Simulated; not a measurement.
# HfGe: the cost of one run

Program: an electronic-structure code. Level of theory: DFT r2SCAN, scalar-relativistic, plane waves, PAW. These are calculated values, not measurements.

1 further run of the same task is left out (set aside as unsound or not needed).

## Step 1: The structure to begin with

The structure is hexagonal, space group P6_3mc (No. 186). The conventional cell has a = 3.904 Å, b = 3.904 Å, c = 6.454 Å, α = 90.00°, β = 90.00°, γ = 120.00°. Si (site symmetry 3m) has 4 Ge at 2.40 to 2.41 Å as nearest neighbours. Ge (site symmetry 3m) has 4 Si at 2.40 to 2.41 Å as nearest neighbours.

Coordinates:

```xyz
4
Lattice="3.9044 0.0000 0.0000 -1.9522 3.3813 0.0000 0.0000 0.0000 6.4537" Properties=species:S:1:pos:R:3 pbc="T T T"
Si    1.9522    1.1271    5.6435
Si    0.0000    2.2542    2.4167
Ge    1.9522    1.1271    3.2303
Ge    0.0000    2.2542    0.0034
```

It goes back to an entry of the Materials Project, which need not be the stable form.

This cell was relaxed beforehand with the same method: volume 21.30 Å³/atom, gap on the mesh 0.66 eV.

## Step 2: The substitution Si → Hf

The start of HfGe: fractional positions of relaxed SiGe, cell scaled by 1.178, a guess from tabulated radii.

## Step 3: A first look at the start (HfGe)

Contents of input.yaml:

```yaml
crystal:
  lattice:
    - [4.6008919851, 0.0, 0.0]
    - [-2.3004459925, 3.9844893392, 0.0]
    - [0.0, 0.0, 7.604972101]
  atoms:
    - { symbol: Hf, position: [0.6666666667, 0.3333333333, 0.8744661518] }
    - { symbol: Hf, position: [0.3333333333, 0.6666666667, 0.3744661518] }
    - { symbol: Ge, position: [0.6666666667, 0.3333333333, 0.5005328482] }
    - { symbol: Ge, position: [0.3333333333, 0.6666666667, 0.0005328482] }
basis:
  ecutwfc: 500
kpoints:
  mp_grid: { grid: [6, 6, 4] }
hamiltonian:
  xc: r2scan
scf:
  occupations: { method: gaussian, width: 0.1 }
output:
  forces: true
  stress: true
  eigenvalues: true
```

Launch:

```
$ dft run input.yaml --threads 1 --pin off --max-ram 2560MiB --backend cpu --events-out ev --progress --plain --runs-dir out
```

Q: Estimate wall time and peak memory on 1 thread of Arm Neoverse V1, shared host.

About 31 s, with a peak of 0.71 GiB.
